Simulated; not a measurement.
# ClGaH2Mg: geometry optimisation

The task: find the minimum of ClGaH2Mg nearest to the start.

Computed with an electronic-structure code. Level: RHF-MP2, frozen core/def2-TZVP.

### 1 The starting structure

SMILES `[MgH][GaH][Cl]`, 5 atoms, charge 0, spin multiplicity 1.

Atoms are counted from 1 here; the program's logs count them from 0.

Bond lengths: Cl1–Ga2 2.537 Å, Cl1–Mg3 2.416 Å, Ga2–H4 1.619 Å, Mg3–H5 1.702 Å. Angles: Ga2–Cl1–Mg3 65.1°, Cl1–Ga2–H4 100.9°, Cl1–Mg3–H5 141.1°.

As a file:

```
Cl   -1.18306   -0.93224   -0.87447
Ga   -0.02333   -0.53583    1.34733
Mg    0.44548    0.85219   -0.88160
H    -0.72867   -1.66515    2.26749
H     1.13362    2.01253   -1.91946
```

### 2 Relaxation

input.yaml

```yaml
crystal:
  periodic: [false, false, false]
  atoms:
    - { symbol: Cl, position_ang: [-1.183063, -0.932238, -0.874467] }
    - { symbol: Ga, position_ang: [-0.023334, -0.535827, 1.347326] }
    - { symbol: Mg, position_ang: [0.445482, 0.852187, -0.881604] }
    - { symbol: H, position_ang: [-0.728675, -1.665155, 2.267494] }
    - { symbol: H, position_ang: [1.133621, 2.012533, -1.919459] }
basis:
  gaussian: { orbitals: def2-TZVP }
hamiltonian:
  xc: hf
output:
  forces: true
correlation:
  method: mp2
relax:
  f_tol: 0.003
  max_steps: 120
```

The run is started by

```bash
$ dft run input.yaml --threads 1 --pin off --max-ram 2560MiB --backend cpu --events-out ev --progress --plain --runs-dir out
```

The log of the run:

```text
Warning: RAYON_NUM_THREADS=1 ignored (pool sized by the plan → 1); use --threads N
The last accepted step is kept in <dir> (removed where the run ends without a failure and the disk answers)
Engine: dft, aarch64-unknown-linux-gnu
Functional definition: HF
  exchange = exact_x
  correlation = 0
these checks for a lower state are left out or cut short: cluster_reference
991 factors; integrals over basis functions are off by at most 2.0e-4 eV
mean field evaluation 1: about -70301.4552 eV, gradient 1.6e1 eV
mean field evaluation 2: about -70301.5241 eV, gradient 1.6e1 eV
mean field evaluation 4: about -70302.8264 eV, gradient 2.3e0 eV
mean field evaluation 8: about -70302.8574 eV, gradient 2.2e-1 eV
mean field -70302.85764787 eV, -2583.5823655707 hartree, gradient 3.0e-6 eV, S^2 0.000000; 0 other end points of the search recorded, 0 dependent functions left out
15 core orbitals not correlated: weight in the atoms' cores, before any rotation towards them, 1.000 or more for the frozen orbitals, at most 0.000 for the correlated occupied ones
reference -70302.85764787 eV, -2583.5823655707 hartree; 16, 16 occupied and 98, 98 virtual orbitals, 991 factors
second order -16.42207013 eV of doubles, -0.00000000 eV of singles
the calculation of the forces begins
mean field evaluation 16: about -70302.7628 eV, gradient 8.0e-1 eV
relax step   1: F+E_penalty+E_count = -70319.27971800 eV  Δ(F+E_penalty+E_count) = +0.000e0 eV  max|allowed force component| = 3.404e-1 eV/Å  Δτ_max = 0.0000 Å  (59 SCF iters, accepted)
these checks for a lower state are left out or cut short: starts, cluster_reference, orbital_swaps, neighbouring_geometries, increment
991 factors; integrals over basis functions are off by at most 2.0e-4 eV
mean field -70302.84867278 eV, -2583.5820357424 hartree, gradient 4.9e-6 eV, S^2 0.000000; 0 other end points of the search recorded, 0 dependent functions left out
15 core orbitals not correlated: weight in the atoms' cores, before any rotation towards them, 1.000 or more for the frozen orbitals, at most 0.000 for the correlated occupied ones
reference -70302.84867278 eV, -2583.5820357424 hartree; 16, 16 occupied and 98, 98 virtual orbitals, 991 factors
second order -16.45178130 eV of doubles, -0.00000000 eV of singles
the calculation of the forces begins
relax step   2: F+E_penalty+E_count = -70319.30045408 eV  Δ(F+E_penalty+E_count) = -2.074e-2 eV  max|allowed force component| = 5.633e-2 eV/Å  Δτ_max = 0.0468 Å  (53 SCF iters, accepted)
these checks for a lower state are left out or cut short: starts, cluster_reference, orbital_swaps, neighbouring_geometries, increment
991 factors; integrals over basis functions are off by at most 2.0e-4 eV
mean field evaluation 32: about -70302.8455 eV, gradient 2.6e-3 eV
mean field -70302.84548462 eV, -2583.5819185795 hartree, gradient 2.5e-6 eV, S^2 0.000000; 0 other end points of the search recorded, 0 dependent functions left out
15 core orbitals not correlated: weight in the atoms' cores, before any rotation towards them, 1.000 or more for the frozen orbitals, at most 0.000 for the correlated occupied ones
reference -70302.84548462 eV, -2583.5819185795 hartree; 16, 16 occupied and 98, 98 virtual orbitals, 991 factors
second order -16.45560186 eV of doubles, -0.00000000 eV of singles
the calculation of the forces begins
relax step   3: F+E_penalty+E_count = -70319.30108648 eV  Δ(F+E_penalty+E_count) = -6.324e-4 eV  max|allowed force component| = 1.968e-2 eV/Å  Δτ_max = 0.0105 Å  (44 SCF iters, accepted)
these checks for a lower state are left out or cut short: starts, cluster_reference, orbital_swaps, neighbouring_geometries, increment
991 factors; integrals over basis functions are off by at most 2.0e-4 eV
mean field -70302.84398974 eV, -2583.5818636439 hartree, gradient 3.0e-6 eV, S^2 0.000000; 0 other end points of the search recorded, 0 dependent functions left out
15 core orbitals not correlated: weight in the atoms' cores, before any rotation towards them, 1.000 or more for the frozen orbitals, at most 0.000 for the correlated occupied ones
reference -70302.84398974 eV, -2583.5818636439 hartree; 16, 16 occupied and 98, 98 virtual orbitals, 991 factors
second order -16.45718938 eV of doubles, -0.00000000 eV of singles
the calculation of the forces begins
relax step   4: F+E_penalty+E_count = -70319.30117913 eV  Δ(F+E_penalty+E_count) = -9.265e-5 eV  max|allowed force component| = 6.832e-3 eV/Å  Δτ_max = 0.0049 Å  (41 SCF iters, accepted)
these checks for a lower state are left out or cut short: starts, cluster_reference, orbital_swaps, neighbouring_geometries, increment
991 factors; integrals over basis functions are off by at most 2.0e-4 eV
mean field -70302.84394819 eV, -2583.5818621170 hartree, gradient 7.6e-6 eV, S^2 0.000000; 0 other end points of the search recorded, 0 dependent functions left out
15 core orbitals not correlated: weight in the atoms' cores, before any rotation towards them, 1.000 or more for the frozen orbitals, at most 0.000 for the correlated occupied ones
reference -70302.84394819 eV, -2583.5818621170 hartree; 16, 16 occupied and 98, 98 virtual orbitals, 991 factors
second order -16.45724464 eV of doubles, -0.00000000 eV of singles
the calculation of the forces begins
relax step   5: F+E_penalty+E_count = -70319.30119283 eV  Δ(F+E_penalty+E_count) = -1.370e-5 eV  max|allowed force component| = 2.920e-3 eV/Å  Δτ_max = 0.0025 Å  (37 SCF iters, accepted)
these checks for a lower state are left out or cut short: cluster_reference
991 factors; integrals over basis functions are off by at most 2.0e-4 eV
mean field evaluation 64: about -70302.8393 eV, gradient 9.3e-1 eV
mean field -70302.84394819 eV, -2583.5818621170 hartree, gradient 7.6e-6 eV, S^2 0.000000; 1 other end points of the search recorded, 0 dependent functions left out
15 core orbitals not correlated: weight in the atoms' cores, before any rotation towards them, 1.000 or more for the frozen orbitals, at most 0.000 for the correlated occupied ones
reference -70302.84394819 eV, -2583.5818621170 hartree; 16, 16 occupied and 98, 98 virtual orbitals, 991 factors
second order -16.45724464 eV of doubles, -0.00000000 eV of singles
the calculation of the forces begins
Total energy: -70319.30119283 eV, -2584.1866547023 hartree
Atom 0 at    -1.166858    -0.920598    -0.858389 Å, force    -0.001768    -0.002349     0.001139 eV/Å
Atom 1 at    -0.034232    -0.537323     1.324228 Å, force    -0.001745    -0.001065    -0.001576 eV/Å
Atom 2 at     0.439748     0.839039    -0.864126 Å, force     0.002755     0.002920     0.000280 eV/Å
Atom 3 at    -0.713210    -1.636143     2.233793 Å, force     0.000822     0.000660     0.000131 eV/Å
Atom 4 at     1.118583     1.986525    -1.896216 Å, force    -0.000064    -0.000166     0.000026 eV/Å
Dipole moment:     0.112185    -0.033197     0.397206 e Å
Checks for a lower state left out: cluster_reference
```

Run time: 45 s. Hardware: 1 thread of Arm Neoverse V2, shared host; peak memory 0.32 GiB.

The steps of the relaxation:

| step | energy from step 1 (eV) | largest force component (eV/Å) |
| --- | --- | --- |
| 1 | 0.0000 | 0.3404 |
| 2 | -0.0207 | 0.0563 |
| 3 | -0.0214 | 0.0197 |
| 4 | -0.0215 | 0.0068 |
| 5 | -0.0215 | 0.0029 |

Close pairs (by a distance rule), those that changed most:

| bond | before (Å) | after (Å) | change (Å) |
| --- | --- | --- | --- |
| Cl1–Ga2 | 2.537 | 2.489 | -0.049 |
| Ga2–Mg3 | 2.667 | 2.628 | -0.039 |
| Ga2–H4 | 1.619 | 1.580 | -0.039 |
| Cl1–Mg3 | 2.416 | 2.383 | -0.033 |
| Mg3–H5 | 1.702 | 1.686 | -0.016 |

### 3 Outcome

| quantity | value |
| --- | --- |
| energy gained | 0.0215 eV |
| root mean square move | 0.033 Å |
| dipole moment | 1.99 D |

Bond lengths: Cl1–Ga2 2.489 Å, Cl1–Mg3 2.383 Å, Ga2–Mg3 2.628 Å, Ga2–H4 1.580 Å, Mg3–H5 1.686 Å. Angles: Ga2–Cl1–Mg3 65.3°, Cl1–Ga2–Mg3 55.4°, Cl1–Ga2–H4 101.7°, Mg3–Ga2–H4 157.1°, Cl1–Mg3–Ga2 59.3°, Cl1–Mg3–H5 140.9°, Ga2–Mg3–H5 159.8°. No frequencies were computed here.
